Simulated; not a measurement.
# Alloy of GaAs and GaN (1 of 64 As sites exchanged), 128 atoms, part 2 of 4

PAW. The steps go on from the part before.

## (3) Single point with PBE

The input, in.yaml:

```yaml
crystal:
  lattice:
    - [0.000000, 11.280317, 11.280317]
    - [11.280317, 0.000000, 11.280317]
    - [11.280317, 11.280317, 0.000000]
  atoms:
    - { symbol: Ga, position: [0.000107, 0.000258, 0.003082] }
    - { symbol: Ga, position: [0.496737, 0.000190, 0.003211] }
    - { symbol: Ga, position: [0.000042, 0.496903, 0.003234] }
    - { symbol: Ga, position: [0.009547, 0.009647, 0.470969] }
    - { symbol: Ga, position: [0.249176, 0.249383, 0.251195] }
    - { symbol: Ga, position: [0.499902, 0.500065, 0.000103] }
    - { symbol: Ga, position: [0.499831, 0.000084, 0.500061] }
    - { symbol: Ga, position: [0.749824, 0.249763, 0.250993] }
    - { symbol: Ga, position: [0.999994, 0.500028, 0.499964] }
    - { symbol: Ga, position: [0.249620, 0.749994, 0.250952] }
    - { symbol: Ga, position: [0.249881, 0.250117, 0.749981] }
    - { symbol: Ga, position: [0.499928, 0.500099, 0.499796] }
    - { symbol: Ga, position: [0.750033, 0.750216, 0.250119] }
    - { symbol: Ga, position: [0.749922, 0.250734, 0.749366] }
    - { symbol: Ga, position: [0.250597, 0.750091, 0.749322] }
    - { symbol: Ga, position: [0.749940, 0.750180, 0.749579] }
    - { symbol: Ga, position: [0.009613, 0.009790, 0.259887] }
    - { symbol: Ga, position: [0.249257, 0.249486, 0.000177] }
    - { symbol: Ga, position: [0.497092, 0.999894, 0.250006] }
    - { symbol: Ga, position: [0.749837, 0.250748, 0.000018] }
    - { symbol: Ga, position: [0.999701, 0.497275, 0.249944] }
    - { symbol: Ga, position: [0.250526, 0.749951, 0.000082] }
    - { symbol: Ga, position: [0.999680, 0.999894, 0.747382] }
    - { symbol: Ga, position: [0.249897, 0.250081, 0.500096] }
    - { symbol: Ga, position: [0.499893, 0.500111, 0.250132] }
    - { symbol: Ga, position: [0.749959, 0.750134, 0.000269] }
    - { symbol: Ga, position: [0.499897, 0.000079, 0.750227] }
    - { symbol: Ga, position: [0.749962, 0.249420, 0.499504] }
    - { symbol: Ga, position: [0.999896, 0.500153, 0.750158] }
    - { symbol: Ga, position: [0.249225, 0.750094, 0.499525] }
    - { symbol: Ga, position: [0.499762, 0.499975, 0.750094] }
    - { symbol: Ga, position: [0.749815, 0.749982, 0.500774] }
    - { symbol: Ga, position: [0.000820, 0.249810, 0.999987] }
    - { symbol: Ga, position: [0.220770, 0.009695, 0.259662] }
    - { symbol: Ga, position: [0.499159, 0.250762, 0.000089] }
    - { symbol: Ga, position: [0.752930, 0.000249, 0.250301] }
    - { symbol: Ga, position: [0.999915, 0.750237, 0.000206] }
    - { symbol: Ga, position: [0.000961, 0.249397, 0.499394] }
    - { symbol: Ga, position: [0.249764, 0.500088, 0.250130] }
    - { symbol: Ga, position: [0.499343, 0.750172, 0.000144] }
    - { symbol: Ga, position: [0.249831, 0.000116, 0.750037] }
    - { symbol: Ga, position: [0.499780, 0.250117, 0.500122] }
    - { symbol: Ga, position: [0.753077, 0.496928, 0.250199] }
    - { symbol: Ga, position: [0.753106, 0.000121, 0.746926] }
    - { symbol: Ga, position: [0.000734, 0.750028, 0.499842] }
    - { symbol: Ga, position: [0.249645, 0.500094, 0.750106] }
    - { symbol: Ga, position: [0.499156, 0.750054, 0.500791] }
    - { symbol: Ga, position: [0.749873, 0.500137, 0.750058] }
    - { symbol: Ga, position: [0.249567, 0.000909, 0.000062] }
    - { symbol: Ga, position: [0.749976, 0.000120, 0.000254] }
    - { symbol: Ga, position: [0.009553, 0.220907, 0.259768] }
    - { symbol: Ga, position: [0.250471, 0.499384, 0.000145] }
    - { symbol: Ga, position: [0.249106, 0.001158, 0.499440] }
    - { symbol: Ga, position: [0.499818, 0.249998, 0.250153] }
    - { symbol: Ga, position: [0.749959, 0.499507, 0.000158] }
    - { symbol: Ga, position: [0.749774, 0.000856, 0.499928] }
    - { symbol: Ga, position: [0.000084, 0.753102, 0.250339] }
    - { symbol: Ga, position: [0.999928, 0.249965, 0.750047] }
    - { symbol: Ga, position: [0.249819, 0.500020, 0.500157] }
    - { symbol: Ga, position: [0.496688, 0.753214, 0.250268] }
    - { symbol: Ga, position: [0.499909, 0.249824, 0.750117] }
    - { symbol: Ga, position: [0.749856, 0.499368, 0.500797] }
    - { symbol: Ga, position: [0.000009, 0.753207, 0.746989] }
    - { symbol: Ga, position: [0.499829, 0.750052, 0.750130] }
    - { symbol: As, position: [0.062504, 0.062728, 0.069074] }
    - { symbol: As, position: [0.561879, 0.063046, 0.062565] }
    - { symbol: As, position: [0.062797, 0.562165, 0.062527] }
    - { symbol: As, position: [0.061835, 0.062106, 0.556824] }
    - { symbol: As, position: [0.312206, 0.312447, 0.312548] }
    - { symbol: As, position: [0.562357, 0.562556, 0.062575] }
    - { symbol: As, position: [0.562388, 0.062587, 0.562550] }
    - { symbol: As, position: [0.818942, 0.306194, 0.312419] }
    - { symbol: As, position: [0.062322, 0.562663, 0.562517] }
    - { symbol: As, position: [0.305954, 0.819131, 0.312441] }
    - { symbol: As, position: [0.312227, 0.312397, 0.812681] }
    - { symbol: As, position: [0.562283, 0.562486, 0.562546] }
    - { symbol: As, position: [0.812510, 0.812711, 0.313102] }
    - { symbol: As, position: [0.812370, 0.312597, 0.812485] }
    - { symbol: As, position: [0.312316, 0.812562, 0.812553] }
    - { symbol: As, position: [0.812504, 0.812640, 0.812144] }
    - { symbol: As, position: [0.311739, 0.311947, 0.063169] }
    - { symbol: As, position: [0.562850, 0.062223, 0.312278] }
    - { symbol: As, position: [0.812863, 0.312028, 0.063039] }
    - { symbol: As, position: [0.062008, 0.563035, 0.312217] }
    - { symbol: As, position: [0.311879, 0.812983, 0.063015] }
    - { symbol: As, position: [0.062065, 0.062216, 0.813023] }
    - { symbol: As, position: [0.312332, 0.312555, 0.562532] }
    - { symbol: As, position: [0.562788, 0.562945, 0.311975] }
    - { symbol: As, position: [0.812420, 0.812641, 0.062635] }
    - { symbol: As, position: [0.562829, 0.061993, 0.812950] }
    - { symbol: As, position: [0.812943, 0.311932, 0.561945] }
    - { symbol: As, position: [0.061831, 0.562943, 0.812980] }
    - { symbol: As, position: [0.311732, 0.813151, 0.561905] }
    - { symbol: As, position: [0.562309, 0.562486, 0.812528] }
    - { symbol: As, position: [0.812806, 0.812953, 0.562118] }
    - { symbol: As, position: [0.062185, 0.306174, 0.069215] }
    - { symbol: As, position: [0.306548, 0.062095, 0.312155] }
    - { symbol: As, position: [0.562316, 0.312530, 0.062593] }
    - { symbol: As, position: [0.818788, 0.062676, 0.312847] }
    - { symbol: As, position: [0.062851, 0.812699, 0.062769] }
    - { symbol: As, position: [0.062350, 0.312407, 0.562437] }
    - { symbol: As, position: [0.312251, 0.562625, 0.312637] }
    - { symbol: As, position: [0.561828, 0.812674, 0.062753] }
    - { symbol: As, position: [0.312232, 0.062594, 0.812694] }
    - { symbol: As, position: [0.562483, 0.312411, 0.562439] }
    - { symbol: As, position: [0.812273, 0.562146, 0.313093] }
    - { symbol: As, position: [0.812259, 0.063037, 0.812175] }
    - { symbol: As, position: [0.062149, 0.819186, 0.556213] }
    - { symbol: As, position: [0.312232, 0.562521, 0.812577] }
    - { symbol: As, position: [0.562293, 0.812528, 0.562607] }
    - { symbol: As, position: [0.812337, 0.562566, 0.812576] }
    - { symbol: As, position: [0.305991, 0.062392, 0.069119] }
    - { symbol: As, position: [0.812528, 0.063062, 0.062736] }
    - { symbol: As, position: [0.061907, 0.306778, 0.312118] }
    - { symbol: As, position: [0.312384, 0.562451, 0.062581] }
    - { symbol: As, position: [0.312209, 0.062523, 0.562420] }
    - { symbol: As, position: [0.562456, 0.312450, 0.312598] }
    - { symbol: As, position: [0.812512, 0.562009, 0.062697] }
    - { symbol: As, position: [0.819010, 0.062323, 0.556187] }
    - { symbol: As, position: [0.062549, 0.819043, 0.312789] }
    - { symbol: As, position: [0.062367, 0.312491, 0.812621] }
    - { symbol: As, position: [0.312251, 0.562630, 0.562428] }
    - { symbol: As, position: [0.561955, 0.812464, 0.313083] }
    - { symbol: As, position: [0.562350, 0.312439, 0.812539] }
    - { symbol: As, position: [0.812425, 0.562469, 0.562543] }
    - { symbol: As, position: [0.062891, 0.812488, 0.812140] }
    - { symbol: As, position: [0.562343, 0.812528, 0.812558] }
    - { symbol: N, position: [0.062435, 0.062598, 0.312628] }
kpoints:
  mp_grid: { grid: [1, 1, 1] }
hamiltonian:
  xc: pbe
scf:
  occupations: { method: fermi_dirac, width: 0.01 }
output:
  forces: true
  eigenvalues: true
  populations: true
  eigenstates: { kpoints: [[0, 0, 0]], e_range: [-6.0, 6.0], localisation: true }
```

The log of the run:

```text
Pseudopotentials: kind: paw
Functional definition: PBE
  parameter kappa = 0.804
  parameter beta = 0.06672455060314922
  exchange = pbe_x(kappa = kappa, mu = beta*pi^2/3)
  correlation = pbe_c(beta = beta)
Crystal: 128 atoms, lattice volume = 2870.740 Å³
Basis set: ecut = 420 eV, 56233 PW (Γ), exchange–correlation on 216×216×216 points (8 copies of the dense FFT grid, shifted against one another)
Bands: 1070, of which v1, the nominal top of the filled ones, is band 891 counted from 1 (890 counted from 0)
Symmetry: 1 space group operations
Space group: P1 (ITA 1), of the structure as read, at distance tolerance 1.4e-4 Å
k-points: 1
Non-local potential: Ga, projectors of the file, l = 0: 2, l = 1: 2, l = 2: 3, l = 3: 1
Non-local potential: As, projectors of the file, l = 0: 2, l = 1: 2, l = 2: 3, l = 3: 1
Non-local potential: N, projectors of the file, l = 0: 2, l = 1: 2, l = 2: 1
PAW form: soft (Blöchl's): semilocal exchange-correlation on the pseudo side does not see the compensation charge
PAW one-centre angular grid: Ga, 590 points (default); XC on 64 Gauss nodes
PAW one-centre angular grid: As, 590 points (default); XC on 64 Gauss nodes
PAW one-centre angular grid: N, 110 points (default); XC on 64 Gauss nodes
Initial density: superposition of atomic densities (neutral atoms: chi_scale 0, normalization atom), corrected by the library's trained network
Initial wavefunctions: pseudopotential atomic-orbital guess
Functional: x = pbe(κ = 0.804, μ = 0.2195149727645171), c = pbe(β = 0.06672455060314922)
SCF iter   1: F=—  HF=-548464.922164 eV  |F-HF|=—  |Δ(HF+E_count)|=         —  Δρ=1.51e-3  dr2=6.54e-2  ethr=1.77e-3  ⟨swp⟩=6.0  Hψ=3591  notcnv=0
preconditioner: auto → Resta (q_TF=auto, 2.520 Å⁻¹)  ε∞=3.6  [insulator: Δε(μ)=0.225 eV  Ē_g=14.545 eV  σ=0.010 eV  W_gap=1.00  n_scr=748 (ndim 8)  ℏωp=23.5 eV  f_vac=0.082  D(μ)=0.01/eV (n_scr^D=0)  ε∞_Penn≈3.6]
SCF iter   2: F=—  HF=-548464.929489 eV  |F-HF|=—  |Δ(HF+E_count)|=   7.32e-3  Δρ=8.62e-4  dr2=1.59e-2  ethr=3.67e-6  ⟨swp⟩=2.0  Hψ=2127  notcnv=0  defer=174
SCF iter   3: F=—  HF=-548464.934996 eV  |F-HF|=—  |Δ(HF+E_count)|=   5.51e-3  Δρ=2.71e-4  dr2=2.97e-3  ethr=8.92e-7  ⟨swp⟩=2.0  Hψ=1792  notcnv=0  defer=174
SCF iter   4: F=—  HF=-548464.929525 eV  |F-HF|=—  |Δ(HF+E_count)|=   5.47e-3  Δρ=9.16e-5  dr2=3.14e-4  ethr=1.67e-7  ⟨swp⟩=2.0  Hψ=1788  notcnv=0  defer=174
SCF iter   5: F=—  HF=-548464.929644 eV  |F-HF|=—  |Δ(HF+E_count)|=   1.19e-4  Δρ=6.95e-5  dr2=1.70e-4  ethr=1.76e-8  ⟨swp⟩=2.0  Hψ=1777  notcnv=0  defer=174
SCF iter   6: F=—  HF=-548464.936825 eV  |F-HF|=—  |Δ(HF+E_count)|=   7.18e-3  Δρ=3.12e-5  dr2=3.69e-5  ethr=9.51e-9  ⟨swp⟩=2.0  Hψ=1473  notcnv=0  defer=174
SCF iter   7: F=—  HF=-548464.936752 eV  |F-HF|=—  |Δ(HF+E_count)|=   7.30e-5  Δρ=8.99e-6  dr2=2.81e-6  ethr=2.07e-9  ⟨swp⟩=2.0  Hψ=1473  notcnv=0  defer=174
SCF iter   8: F=—  HF=-548464.936754 eV  |F-HF|=—  |Δ(HF+E_count)|=   1.67e-6  Δρ=3.74e-6  dr2=3.67e-7  ethr=1.58e-10  ⟨swp⟩=2.0  Hψ=1777  notcnv=0  defer=174
SCF iter   9: F=-548464.936755 eV  HF=-548464.936755 eV  |F-HF|=7.53e-8  |Δ(HF+E_count)|=   9.30e-7  Δρ=1.03e-6  dr2=3.65e-8  ethr=5.61e-12  ⟨swp⟩=11.0  Hψ=5314  notcnv=0
SCF 1 converged in 9 iterations: F = -548464.936755 eV  dr2 = 3.65e-8
NSCF: frozen V_eff on 1 k-points
SCF converged after 9 iterations
Free energy (F): -548464.936755 eV
Harris-Foulkes:  -548464.936755 eV  (|F-HF|=7.53e-8)
Internal energy: -548464.936720 eV  (E = F + TS)
E sigma→0 (E₀):  -548464.936737 eV
Entropy (-TS):   -0.000035 eV (-0.000 meV/atom)
Fermi energy:    8.352428 eV
--- Per-component energies (eV) ---
  E_band       = -19583.406843
  E_kinetic    = 14096.144200
  E_local      = -248647.490839  (includes V_loc(G=0)·N_el)
  E_nonlocal   = -14980.679062
  E_hartree    = 125282.636282
  E_xc         = -9474.543364
  E_vxc        = -8788.716815  (∫ρ·V_xc dr)
  E_paw        = -243095.830783  (= ΣΔE_a)
  E_vpaw       = -11827.907343  (= ΣTr[D̂ρ^β])
  E_aug_tail   = -0.005476  (compensation charges beyond the density's cutoff)
  E_ewald      = -171645.167678
  E_smearing   = -0.000035  (= −TS)
  E_closure    = 0.000000  (closes the sum)
  Σ components = -548464.936755   (vs F -548464.936755, Δ=0.00e0)
--- Forces (eV/Å), atoms counted from 1 ---
  atom   1  Ga     0.01269762     0.00906613     0.01568978
  atom   2  Ga    -0.01497577    -0.02678970    -0.00484009
  atom   3  Ga    -0.02740530    -0.01907264    -0.00886962
  atom   4  Ga     0.07519913     0.06785525    -0.05460516
  atom   5  Ga    -0.00342890     0.00025514    -0.01412839
  atom   6  Ga    -0.00828514    -0.00491561    -0.00546505
  atom   7  Ga    -0.01359419    -0.01635890     0.00825856
  atom   8  Ga    -0.00543658     0.01003403    -0.01031422
  atom   9  Ga    -0.01467734    -0.01459947     0.00166516
  atom  10  Ga     0.00979057    -0.00356973    -0.01069507
  atom  11  Ga    -0.00443580    -0.00316392    -0.01444382
  atom  12  Ga    -0.01707851    -0.01442770     0.00256684
  atom  13  Ga    -0.00569115    -0.00656165    -0.01057124
  atom  14  Ga    -0.00957923    -0.00582739    -0.00844481
  atom  15  Ga    -0.00491403    -0.01046116    -0.00956943
  atom  16  Ga    -0.01036554    -0.00703678    -0.01032430
  atom  17  Ga    -0.07136069    -0.07955980    -0.07235850
  atom  18  Ga    -0.00971690    -0.00782042    -0.00334244
  atom  19  Ga     0.02834577     0.01407909     0.01649564
  atom  20  Ga    -0.00790444     0.00232033    -0.00729130
  atom  21  Ga     0.01766256     0.02550386     0.01560633
  atom  22  Ga     0.00158908    -0.00904144    -0.00569333
  atom  23  Ga     0.01526264     0.01291390     0.03058370
  atom  24  Ga    -0.01273356    -0.01146502    -0.01210134
  atom  25  Ga    -0.00345300     0.00051285    -0.00498921
  atom  26  Ga    -0.01221355    -0.01297215    -0.01305556
  atom  27  Ga    -0.00254725    -0.00977348     0.00024528
  atom  28  Ga    -0.00471014    -0.00834496    -0.00755473
  atom  29  Ga    -0.00751229    -0.00243774    -0.00563041
  atom  30  Ga    -0.00734147    -0.00426963    -0.00497494
  atom  31  Ga    -0.00816993    -0.00634734    -0.00539806
  atom  32  Ga    -0.00786179    -0.00841145     0.00007889
  atom  33  Ga    -0.01057898     0.00906476    -0.00838362
  atom  34  Ga    -0.05649557     0.07618980     0.07372392
  atom  35  Ga    -0.00912988    -0.00245564    -0.01216443
  atom  36  Ga     0.01849418     0.00688397     0.00965741
  atom  37  Ga    -0.00848102    -0.00575153    -0.00729980
  atom  38  Ga    -0.01545565    -0.00110253    -0.00317085
  atom  39  Ga     0.00335359    -0.01095914    -0.01690433
  atom  40  Ga    -0.00878867    -0.00580914    -0.00986671
  atom  41  Ga     0.00621781    -0.01565283    -0.01299327
  atom  42  Ga    -0.01644195    -0.00381530    -0.00456501
  atom  43  Ga    -0.00592124    -0.01921171    -0.03274655
  atom  44  Ga    -0.00337371    -0.03165304    -0.01617879
  atom  45  Ga    -0.01164604    -0.00484003     0.00841841
  atom  46  Ga    -0.00000576    -0.01386382    -0.01674862
  atom  47  Ga    -0.00981521    -0.01101835    -0.00430710
  atom  48  Ga    -0.00775974    -0.00479946    -0.00796870
  atom  49  Ga     0.01063884    -0.01293516    -0.00360820
  atom  50  Ga    -0.00303881    -0.01152082    -0.00620385
  atom  51  Ga     0.07386850    -0.06558685     0.06797630
  atom  52  Ga    -0.00861343    -0.00665920    -0.01037340
  atom  53  Ga    -0.00190250    -0.01611945     0.00073141
  atom  54  Ga    -0.01483490     0.00719831    -0.01517720
  atom  55  Ga    -0.00773356    -0.00595038    -0.01074068
  atom  56  Ga    -0.00289673    -0.01553848     0.01209562
  atom  57  Ga     0.01003653     0.01362227     0.00870131
  atom  58  Ga    -0.01266612     0.00483031    -0.01308158
  atom  59  Ga    -0.00745285    -0.01245980    -0.00403141
  atom  60  Ga    -0.01795804    -0.00588598    -0.02886202
  atom  61  Ga    -0.01688297     0.00181978    -0.01691921
  atom  62  Ga    -0.01177696    -0.00883612    -0.00717183
  atom  63  Ga    -0.03056403    -0.00806606    -0.01651497
  atom  64  Ga    -0.00737397    -0.00545670    -0.00573145
  atom  65  As    -0.01279987    -0.01255988    -0.06113556
  atom  66  As     0.00263835     0.01473810     0.00962028
  atom  67  As     0.01470934     0.00467692     0.00867118
  atom  68  As    -0.01383264    -0.01320290     0.02040593
  atom  69  As     0.00906236     0.00758600     0.00655952
  atom  70  As     0.00661166     0.00495726     0.00863461
  atom  71  As     0.01375621     0.00511332    -0.00994185
  atom  72  As     0.01740629    -0.00675453     0.03825702
  atom  73  As     0.00348737     0.01522984    -0.00596173
  atom  74  As    -0.01160186     0.02129038     0.03900638
  atom  75  As     0.01059235     0.00813461     0.01993764
  atom  76  As     0.00854965     0.00786730     0.00213607
  atom  77  As    -0.00258166     0.00051624     0.00827711
  atom  78  As     0.00829680     0.00377712     0.00953139
  atom  79  As     0.00170054     0.00877380     0.01179862
  atom  80  As     0.00939301     0.00954127     0.00340513
  atom  81  As     0.00327137     0.00105343     0.02276012
  atom  82  As    -0.03390968    -0.01356109    -0.01475960
  atom  83  As     0.01085959    -0.01479667     0.01057649
  atom  84  As    -0.01201455    -0.03124168    -0.01081158
  atom  85  As    -0.01275793     0.01109089     0.00953799
  atom  86  As    -0.01288234    -0.01299650    -0.03499604
  atom  87  As     0.00641370     0.00519447     0.00476306
  atom  88  As     0.01961126     0.01903739     0.03705482
  atom  89  As     0.00763008     0.01002306     0.00812867
  atom  90  As     0.01769685     0.03627184     0.01569235
  atom  91  As     0.02409434     0.00279450     0.00324721
  atom  92  As     0.03708662     0.01733089     0.01906378
  atom  93  As     0.00301003     0.02527024     0.00058382
  atom  94  As     0.00755277     0.00619104     0.00601185
  atom  95  As     0.01181219     0.01144964    -0.01327859
  atom  96  As     0.03604508    -0.01102392     0.02269009
  atom  97  As     0.01798002    -0.01649928    -0.01524340
  atom  98  As     0.01221595     0.00169367     0.00937286
  atom  99  As    -0.06139144    -0.01167207    -0.00850252
  atom 100  As     0.00738403    -0.00062018    -0.00086358
  atom 101  As     0.00635803     0.00795909     0.00954816
  atom 102  As    -0.00796596     0.01220807     0.00366468
  atom 103  As     0.00285645     0.00977126     0.01197233
  atom 104  As    -0.01069021     0.00417521     0.01498568
  atom 105  As     0.01985828     0.00789495     0.00815120
  atom 106  As     0.00775991     0.00513713     0.01510936
  atom 107  As     0.00889171     0.01670233     0.00556327
  atom 108  As     0.03591556     0.02871441    -0.01565115
  atom 109  As     0.00038050     0.00808504     0.00913293
  atom 110  As     0.01142799     0.00797155     0.00253731
  atom 111  As     0.00986568     0.00603776     0.00811369
  atom 112  As    -0.01029078     0.03881008     0.02137741
  atom 113  As    -0.00338582     0.00704530    -0.00105273
  atom 114  As    -0.01471305     0.02196178    -0.01538706
  atom 115  As     0.00476280     0.01063218     0.00845917
  atom 116  As     0.00901875     0.00812414     0.00874454
  atom 117  As     0.01607827    -0.00982778     0.00354746
  atom 118  As     0.01118889     0.00478164     0.01336924
  atom 119  As     0.02383084     0.03624029    -0.01203546
  atom 120  As    -0.01786273    -0.06167103    -0.01560847
  atom 121  As     0.00454948    -0.00732078     0.01552164
  atom 122  As     0.01004560     0.01864510     0.00733163
  atom 123  As     0.00490464     0.00844187     0.01391500
  atom 124  As     0.00935405    -0.00015633     0.00897924
  atom 125  As     0.00953420     0.01055395     0.00274682
  atom 126  As     0.01433897     0.00919580     0.00315960
  atom 127  As     0.00848977     0.01040844     0.00768526
  atom 128  N      0.00022665     0.00183053    -0.00022897
  max |Σ_I F_I| component: 1.23e-6 eV/Å
--- Band table (eV) ---
  k-point 0: bands = [... 879 lower levels ..., "7.5787", "7.5788", "7.5812", "7.5813", "7.6350", "7.6351", "7.6426", "7.6429", "7.6430", "8.2438", "8.2485", "8.2485", "8.4467", "9.0846", "9.2615", "9.2616", "9.2648", "9.4896", "9.6498", "9.6504", "9.6777", "9.6798", "9.6800", "9.6840", ... 167 higher levels ...]
--- Löwdin populations: 128 sites ---
  site symbol       q [e]
     0     Ga     12.9170
     1     Ga     12.9170
[... 126 atoms left out ...]
  spilling = 0.001425 (of n_electrons = 1782.000000)
```

Run time: 8.1 s. Hardware: 1 × NVIDIA GB300 Max-Q with 32 threads of Arm Neoverse-V2, shared host; peak host memory 4.2 GiB.

Spacing of the frontier levels at the Γ point alone: 0.20 eV (8.249 to 8.447 eV).

The states next to the gap (eigenstates.tsv), from the top filled level:

```tsv
level (eV)	spin	filling	atoms sharing it	main element	its share	largest atom
0.00	both	2.00	99.9	As	0.74	–
0.00	both	2.00	99.8	As	0.74	–
0.00	both	2.00	99.7	As	0.74	–
0.20	both	0.00	54.3	Ga	0.57	–
```

On these atoms PBE leaves forces up to 0.13 eV/Å (on Ga17), as they were relaxed at another level of theory (and may have been on other k points).

(Part 2 of 4 ends here.)
